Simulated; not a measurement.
# NaTiO2: one candidate of a structure search, part 2 of 2

Where does this trial cell of NaTiO2 go when cell and atoms are let free?

DFT PBE, scalar-relativistic, plane waves, PAW. The steps go on from the part before.

### 4 Final relaxation

The end of the coarse run is made exact in the group found at a tolerance of 0.06 Å and reduced to its primitive cell.

Input file input.yaml:

```yaml
crystal:
  lattice:
    - [3.8314937882, 0.0, 0.0]
    - [-1.9157468941, 3.318170955, 0.0]
    - [0.0, 0.0, 5.2423484671]
  atoms:
    - { symbol: Na, position: [0.0, 0.0, 0.5] }
    - { symbol: Ti, position: [0.0, 0.0, 0.0], spin: 2.01 }
    - { symbol: O, position: [0.3333333333, 0.6666666667, 0.5], spin: -0.16 }
    - { symbol: O, position: [0.6666666667, 0.3333333333, 0.5], spin: -0.16 }
basis:
  ecutwfc: 420
kpoints:
  mp_grid: { grid: [12, 12, 10] }
hamiltonian:
  xc: pbe
scf:
  occupations: { method: gaussian, width: 0.1 }
output:
  forces: true
  stress: true
  eigenvalues: true
  populations: true
magnetization:
  spin_polarized: true
relax:
  adjacent_minimum: "off"
  f_tol: 0.01
  max_steps: 80
  cell: { stress_tol: 0.05 }
```

Launch:

```bash
$ dft run input.yaml --threads 1 --pin off --max-ram 2560MiB --backend cpu --events-out ev --progress --plain --runs-dir out
```

Output:

```text
Warning: where an SCF of this run starts from atoms to list the orders of its open shells, Ti (site 1, from 0) starts with 2.00 μB on its 3d shell, in the place of the 2.01 μB that the deck gives it: its open shells can hold no more by Hund's first rule. To start from spheres of the given moment, type scf.initial_density.shell_occupations: []
Warning: RAYON_NUM_THREADS=1 ignored (pool sized by the plan → 1); use --threads N
Engine: dft, x86_64-unknown-linux-gnu
Pseudopotentials: kind: paw
Pseudopotential: Na, paw, valence charge 9, recommended cutoff 420 eV (normal), Na.paw
Pseudopotential: Ti, paw, valence charge 12, recommended cutoff 420 eV (normal), Ti.paw
Pseudopotential: O, paw, valence charge 6, recommended cutoff 420 eV (normal), O.paw
Functional definition: PBE
  parameter kappa = 0.804
  parameter beta = 0.06672455060314922
  exchange = pbe_x(kappa = kappa, mu = beta*pi^2/3)
  correlation = pbe_c(beta = beta)
Crystal: 4 atoms, lattice volume = 66.649 Å³
Basis set: ecut = 420 eV, 1289 PW (Γ), exchange–correlation on 54×54×72 points (8 copies of the dense FFT grid, shifted against one another)
Bands: 22, of which v1, the nominal top of the filled ones, is band 17 counted from 1 (16 counted from 0)
Symmetry: 24 space group operations
Space group: P6/mmm (ITA 191), of the structure as read, at distance tolerance 4.1e-5 Å
Magnetic group: BNS 191.233 (UNI 1463), of the structure as read, at distance tolerance 4.1e-5 Å
k-points: 114 of 1440
Non-local potential: Na, projectors of the file, l = 0: 3, l = 1: 2, l = 2: 1
Non-local potential: Ti, projectors of the file, l = 0: 3, l = 1: 2, l = 2: 3, l = 3: 1
Non-local potential: O, projectors of the file, l = 0: 2, l = 1: 2, l = 2: 1
PAW form: soft (Blöchl's): semilocal exchange-correlation on the pseudo side does not see the compensation charge
PAW one-centre angular grid: Na, 110 points (default); XC on 64 Gauss nodes
PAW one-centre angular grid: Ti, 590 points (default); XC on 64 Gauss nodes
PAW one-centre angular grid: O, 110 points (default); XC on 64 Gauss nodes
Initial density: superposition of atomic densities (chi_scale 0.1, normalization cell, long waves kept (reshape's long-wave potential 0.20 eV rms))
Starting moments: Σ|m| = 2.33 μB on 3 of 4 sites
Initial wavefunctions: pseudopotential atomic-orbital guess
Functional: x = pbe(κ = 0.804, μ = 0.2195149727645171), c = pbe(β = 0.06672455060314922)
SCF iter   1: F=—  HF=-5114.328548 eV  |F-HF|=—  |Δ(HF+E_count)|=         —  Δρ=1.06e-1 (↑1.06e-1 ↓7.04e-2)  dr2=2.97e1  dr2_m=3.22e-1  M=1.984 μB ∫|m|=3.118 μB  β_m=0.30  ethr=3.10e-3  ⟨swp⟩=5.1  Hψ=18801  notcnv=0
Mixer restart at iter 1: flushing history
preconditioner: auto → Kerker (q_TF=auto, 2.427 Å⁻¹)  [metal: Δε(μ)=0.001 eV  Ē_g=5.582 eV  σ=0.100 eV  W_gap=0.01  n_scr=22 (ndim 8)  ℏωp=18.8 eV  f_vac=0.000  D(μ)=9.40/eV (n_scr^D=134)]
spin=Collinear: Kerker preconditioning applied to the charge; magnetization (m = ρ↑ − ρ↓) channel mixes plain (no charge-response kernel on spin).
SCF iter   2: F=—  HF=-5112.487426 eV  |F-HF|=—  |Δ(HF+E_count)|=    1.84e0  Δρ=5.14e-2 (↑5.14e-2 ↓3.09e-2)  dr2=8.31e0  dr2_m=1.08e-1  M=2.113 μB ∫|m|=3.140 μB  β_m=0.43  ethr=3.10e-3  ⟨swp⟩=2.9  Hψ=12104  notcnv=0  defer=114
SCF iter   3: F=—  HF=-5111.195881 eV  |F-HF|=—  |Δ(HF+E_count)|=    1.29e0  Δρ=1.92e-2 (↑1.92e-2 ↓1.41e-2)  dr2=3.89e-1  dr2_m=3.16e-2  M=2.231 μB ∫|m|=3.068 μB  β_m=0.71  ethr=3.10e-3  ⟨swp⟩=5.6  Hψ=35631  notcnv=0
automatic band count: the SCF goes on with 26 bands, as 22 were too few: the levels above may hold too much charge
SCF iter   4: F=—  HF=-5112.045932 eV  |F-HF|=—  |Δ(HF+E_count)|=   8.50e-1  Δρ=1.33e-2 (↑1.33e-2 ↓8.62e-3)  dr2=4.42e-1  dr2_m=1.11e-2  M=2.176 μB ∫|m|=2.915 μB  β_m=0.82  ethr=1.18e-3  ⟨swp⟩=2.0  Hψ=12767  notcnv=0  defer=468
SCF iter   5: F=—  HF=-5112.242802 eV  |F-HF|=—  |Δ(HF+E_count)|=   1.97e-1  Δρ=7.16e-3 (↑7.16e-3 ↓3.79e-3)  dr2=1.83e-1  dr2_m=3.86e-3  M=2.163 μB ∫|m|=2.875 μB  β_m=0.91  ethr=1.18e-3  ⟨swp⟩=2.1  Hψ=8805  notcnv=0  defer=468
SCF iter   6: F=—  HF=-5112.235028 eV  |F-HF|=—  |Δ(HF+E_count)|=         —  Δρ=5.14e-3 (↑5.14e-3 ↓1.87e-3)  dr2=2.32e-2  dr2_m=3.86e-3  M=2.247 μB ∫|m|=2.935 μB  β_m=0.91  ethr=5.55e-4  ⟨swp⟩=2.1  Hψ=8706  notcnv=0  defer=479
Mixer restart at iter 6: flushing history
SCF iter   7: F=—  HF=-5112.238957 eV  |F-HF|=—  |Δ(HF+E_count)|=   3.93e-3  Δρ=2.02e-3 (↑2.02e-3 ↓9.57e-4)  dr2=2.33e-3  dr2_m=5.41e-4  M=2.239 μB ∫|m|=2.928 μB  β_m=0.82  ethr=7.03e-5  ⟨swp⟩=2.0  Hψ=11494  notcnv=0  defer=483
SCF iter   8: F=—  HF=-5112.238807 eV  |F-HF|=—  |Δ(HF+E_count)|=   1.50e-4  Δρ=5.55e-4 (↑5.55e-4 ↓4.06e-4)  dr2=7.02e-4  dr2_m=3.35e-5  M=2.248 μB ∫|m|=2.940 μB  β_m=0.91  ethr=7.05e-6  ⟨swp⟩=2.0  Hψ=11554  notcnv=0  defer=481
SCF iter   9: F=—  HF=-5112.239062 eV  |F-HF|=—  |Δ(HF+E_count)|=   2.54e-4  Δρ=3.13e-4 (↑3.13e-4 ↓2.35e-4)  dr2=3.63e-4  dr2_m=1.44e-5  M=2.247 μB ∫|m|=2.945 μB  β_m=0.96  ethr=2.13e-6  ⟨swp⟩=2.5  Hψ=8475  notcnv=0  defer=481
SCF iter  10: F=—  HF=-5112.239031 eV  |F-HF|=—  |Δ(HF+E_count)|=   3.02e-5  Δρ=2.88e-4 (↑2.88e-4 ↓1.06e-4)  dr2=6.87e-5  dr2_m=1.21e-5  M=2.250 μB ∫|m|=2.955 μB  β_m=0.98  ethr=1.10e-6  ⟨swp⟩=1.9  Hψ=6713  notcnv=0  defer=481
SCF iter  11: F=—  HF=-5112.239170 eV  |F-HF|=—  |Δ(HF+E_count)|=   1.39e-4  Δρ=2.02e-4 (↑2.02e-4 ↓1.23e-4)  dr2=2.98e-5  dr2_m=1.09e-5  M=2.249 μB ∫|m|=2.961 μB  β_m=0.99  ethr=2.08e-7  ⟨swp⟩=2.0  Hψ=8733  notcnv=0  defer=479
SCF iter  12: F=—  HF=-5112.239173 eV  |F-HF|=—  |Δ(HF+E_count)|=   2.55e-6  Δρ=1.24e-4 (↑1.24e-4 ↓4.31e-5)  dr2=9.69e-6  dr2_m=3.79e-6  M=2.248 μB ∫|m|=2.965 μB  β_m=0.99  ethr=9.02e-8  ⟨swp⟩=2.8  Hψ=9520  notcnv=0  defer=479
SCF iter  13: F=—  HF=-5112.239173 eV  |F-HF|=—  |Δ(HF+E_count)|=   1.47e-7  Δρ=1.64e-5 (↑1.64e-5 ↓8.25e-6)  dr2=2.40e-7  dr2_m=5.61e-8  M=2.245 μB ∫|m|=2.969 μB  β_m=1.00  ethr=2.94e-8  ⟨swp⟩=2.1  Hψ=8128  notcnv=0  defer=479
SCF iter  14: F=—  HF=-5112.239173 eV  |F-HF|=—  |Δ(HF+E_count)|=   6.32e-8  Δρ=1.11e-5 (↑1.11e-5 ↓8.52e-6)  dr2=6.61e-8  dr2_m=4.82e-8  M=2.245 μB ∫|m|=2.970 μB  β_m=0.99  ethr=7.28e-10  ⟨swp⟩=2.0  Hψ=9427  notcnv=0  defer=479
SCF iter  15: F=—  HF=-5112.239173 eV  |F-HF|=—  |Δ(HF+E_count)|=   6.76e-9  Δρ=6.46e-6 (↑6.46e-6 ↓2.55e-6)  dr2=3.92e-8  dr2_m=9.13e-9  M=2.244 μB ∫|m|=2.970 μB  β_m=0.99  ethr=2.00e-10  ⟨swp⟩=2.0  Hψ=9220  notcnv=0  defer=479
SCF iter  16: F=—  HF=-5112.239173 eV  |F-HF|=—  |Δ(HF+E_count)|=  5.62e-10  Δρ=1.33e-6 (↑1.33e-6 ↓5.99e-7)  dr2=2.87e-9  dr2_m=2.80e-10  M=2.244 μB ∫|m|=2.970 μB  β_m=1.00  ethr=1.19e-10  ⟨swp⟩=2.2  Hψ=8339  notcnv=0  defer=479
SCF iter  17: F=-5112.239173 eV  HF=-5112.239173 eV  |F-HF|=2.64e-9  |Δ(HF+E_count)|=  8.68e-10  Δρ=1.44e-6 (↑1.44e-6 ↓5.04e-7)  dr2=3.01e-9  dr2_m=2.69e-10  M=2.244 μB ∫|m|=2.970 μB  ethr=8.69e-12  ⟨swp⟩=5.9  Hψ=20011  notcnv=0
SCF 1 converged in 17 iterations: F = -5112.239173 eV  dr2 = 3.01e-9
relax step   1: F+E_penalty+E_count = -5112.23917323 eV  Δ(F+E_penalty+E_count) = +0.000e0 eV  max|allowed force component| = 1.619e-16 eV/Å  Δτ_max = 0.0000 Å  P = +0.148 GPa  Ω = 66.649 Å³  (17 SCF iters, dr2 threshold 1.00e-7 eV, accepted)
[... 15 lines left out ...]
relax step   2: F+E_penalty+E_count = -5112.23911181 eV  Δ(F+E_penalty+E_count) = +6.142e-5 eV  max|allowed force component| = 2.220e-16 eV/Å  Δτ_max = 0.0000 Å  P = +0.076 GPa  Ω = 66.720 Å³  energy of the carried Pulay correction = -1.523e-4 eV  (7 SCF iters, dr2 threshold 1.35e-7 eV, accepted)
[... 14 lines left out ...]
relax step   3: F+E_penalty+E_count = -5112.23901501 eV  Δ(F+E_penalty+E_count) = +9.680e-5 eV  max|allowed force component| = 2.961e-16 eV/Å  Δτ_max = 0.0000 Å  P = -0.009 GPa  Ω = 66.790 Å³  energy of the carried Pulay correction = -2.971e-4 eV  (10 SCF iters, dr2 threshold 4.19e-8 eV, accepted)
[... 13 lines left out ...]
relax step   4: F+E_penalty+E_count = -5112.23936095 eV  Δ(F+E_penalty+E_count) = -3.459e-4 eV  max|allowed force component| = 2.544e-16 eV/Å  Δτ_max = 0.0000 Å  P = -0.001 GPa  Ω = 66.790 Å³  stress off target by 2.22e-2 GPa  SCF on the basis re-selected at this cell (its energy is not comparable with the rows above)  (9 SCF iters)
basis re-selected at this cell: Δ(F+E_penalty+E_count) = -3.459e-4 eV, ΔP = +0.008 GPa vs the last step (what re-selecting the basis moved, of the pressure what is left beyond the Pulay correction that the steps carried, after the strain that the cell walked since its last selection, with what the two solves' SCF thresholds leave and, on support functions, any second-order correction that the steps lacked; it is no measure of the basis error at this ecutwfc). This SCF's stress stands 2.22e-2 GPa from its target on what of the cell is left free (relax.cell.stress_tol is 5.00e-2 GPa) and its largest allowed force component is 2.54e-16 eV/Å (relax.f_tol is 1.00e-2 eV/Å): within both
SCF converged after 9 iterations
Magnetization: 2.2427 μB (17.6214 up, 15.3786 down)
Absolute magnetization: 2.9760 μB (∫|ρ↑−ρ↓|, with the PAW one-centre terms)
Spin contamination: 0.2951 ħ² per cell (⟨S²⟩ above its minimum at these occupations)
Per-site moments (μB) at R_I (Å): [(0.011746868930133738, 0.9137620037050764), (1.8403293889127352, 1.0805223522248661), (-0.1722840268859517, 0.9137620037050764), (-0.1722840268859518, 0.9137620037050764)]
Free energy (F): -5112.239361 eV
Harris-Foulkes:  -5112.239361 eV  (|F-HF|=1.82e-11)
Internal energy: -5112.213431 eV  (E = F + TS)
E sigma→0 (E₀):  -5112.226396 eV
Entropy (-TS):   -0.025930 eV (-6.483 meV/atom)
Fermi energy:    5.262464 eV
--- Per-component energies (eV) ---
  E_band       = -469.768290
  E_kinetic    = 730.697673
  E_local      = -3263.970650  (includes V_loc(G=0)·N_el)
  E_nonlocal   = 228.426207
  E_hartree    = 1234.894293
  E_xc         = -278.477053
  E_vxc        = -352.728790  (∫ρ·V_xc dr)
  E_paw        = -1626.692980  (= ΣΔE_a)
  E_vpaw       = -281.985854  (= ΣTr[D̂ρ^β])
  E_aug_tail   = 0.004536  (compensation charges beyond the density's cutoff)
  E_ewald      = -2137.095456
  E_smearing   = -0.025930  (= −TS)
  E_closure    = 0.000000  (closes the sum)
  Σ components = -5112.239361   (vs F -5112.239361, Δ=0.00e0)
--- Forces (eV/Å), atoms counted from 1 ---
  atom   1  Na    -0.00000000    -0.00000000     0.00000000
  atom   2  Ti     0.00000000     0.00000000     0.00000000
  atom   3  O      0.00000000    -0.00000000    -0.00000000
  atom   4  O      0.00000000     0.00000000     0.00000000
  max |Σ_I F_I| component: 7.40e-17 eV/Å
--- Stress (GPa, compression-positive) ---
        0.009893      -0.000000       0.000000
        0.000000       0.009893       0.000000
        0.000000       0.000000      -0.022204
  P = ⅓ Tr σ = -0.0008 GPa (-0.008 kbar)
--- Band table (eV; the first three rows and the last of 228) ---
  k-point 0 ↑: bands = ["-52.9367", "-45.0938", "-29.3453", "-29.1790", "-29.1790", "-17.2956", "-16.9285", "-16.9285", "-12.6400", "-9.6794", "1.8322", "1.8910", "1.8910", "2.4393", "4.4578", "4.8287", "5.0339", "5.0339", "5.2435", "5.2435", "5.6767", "5.6767", "10.6880", "15.7755", "15.8314", "15.8314"]
[... 3 lines left out ...]
--- Relaxed structure (3 steps of the walk, 3 accepted, 1 SCFs on fresh bases) ---
  F+E_penalty+E_count = -5112.23936095 eV   max|allowed force component| = 2.544e-16 eV/Å   (the final SCF, on the basis selected at the relaxed cell)
  cell:  # Å, volume = 66.7898 Å³
    - [3.836805373195475, 0.0, 0.0]
    - [-1.9184026865977375, 3.3227709225639153, 0.0]
    - [0.0, 0.0, 5.238896253211473]
  atoms:
    - { symbol: Na, position: [7.08455462474588e-35, 1.0399176324782192e-34, 0.5] }
    - { symbol: Ti, position: [6.323513508734388e-36, -1.0882858944539506e-34, 0.0] }
    - { symbol: O, position: [0.3333333333333333, 0.6666666666666667, 0.5] }
    - { symbol: O, position: [0.6666666666666667, 0.3333333333333333, 0.5] }
--- Löwdin populations: 4 sites ---
  site symbol       q [e]    m [muB]
     0     Na      8.3566     0.0320
     1     Ti     11.2370     2.5361
     2      O      6.6165    -0.1880
     3      O      6.6165    -0.1880
  spilling = 0.005254 (of n_electrons = 33.000000)
```

Run time: 41 s. Hardware: 1 thread of AMD EPYC 9R45 (Zen 5), shared host; peak memory 0.62 GiB.

Relaxation path:

| step | energy from step 1 (eV/cell) | largest force component (eV/Å) | pressure (GPa) | volume (Å³) |
| --- | --- | --- | --- | --- |
| 1 | 0.0000 | 0.0000 | 0.15 | 66.65 |
| 2 | 0.0001 | 0.0000 | 0.08 | 66.72 |
| 3 | 0.0002 | 0.0000 | -0.01 | 66.79 |
| 4 | -0.0002 | 0.0000 | 0.00 | 66.79 |

Step 1 is the start. Step 4 repeats the geometry before it on a plane-wave basis chosen anew for that cell, so its energy need not be comparable with the rows above.

|  | before | after | change |
| --- | --- | --- | --- |
| a (Å) | 3.831 | 3.837 | +0.1 % |
| b (Å) | 3.831 | 3.837 | +0.1 % |
| c (Å) | 5.242 | 5.239 | -0.1 % |
| volume (Å³/atom) | 16.66 | 16.70 | +0.2 % |
| shortest distance (Å) | 2.212 | 2.215 | +0.1 % |
| space group (0.01 Å) | P6/mmm | P6/mmm | same |

The run keeps the 24 symmetry operations of the start, so it could not have lowered the symmetry.

By site:

| atom | moment in the atom's sphere (μB) | Löwdin electrons |
| --- | --- | --- |
| Na1 | 0.01 | 8.36 |
| Ti2 | 1.84 | 11.24 |
| O3 | -0.17 | 6.62 |
| O4 | -0.17 | 6.62 |

The Löwdin counts miss 0.17 of the 33 electrons, which the atomic orbitals do not span, so they are no charges.

### 5 What came out

The summary covers parts 1 to 2. Changes of volume or cell count from the first structure of part 1.

| quantity | value |
| --- | --- |
| symmetry at the end (tolerance 0.05 Å) | space group P6/mmm (No. 191) |
| conventional cell | a = 3.837 Å, b = 3.837 Å, c = 5.239 Å, α = 90.00°, β = 90.00°, γ = 120.00° |
| volume | 16.70 Å³/atom |
| energy over the elements (uncorrected; H, N, O, F and Cl as molecules) | +0.95 eV/atom |
| gap on the mesh | none (metal) |
| total moment | 2.24 μB/cell |

In words: The space group P6/mmm (No. 191) is kept, and the volume per atom grows by 12.5 % from the first guess. The formation energy is positive, so the separate elements lie lower. No finished test with a distortion of lower symmetry is shown, so the end may be a saddle point. Other magnetic orders were not searched.
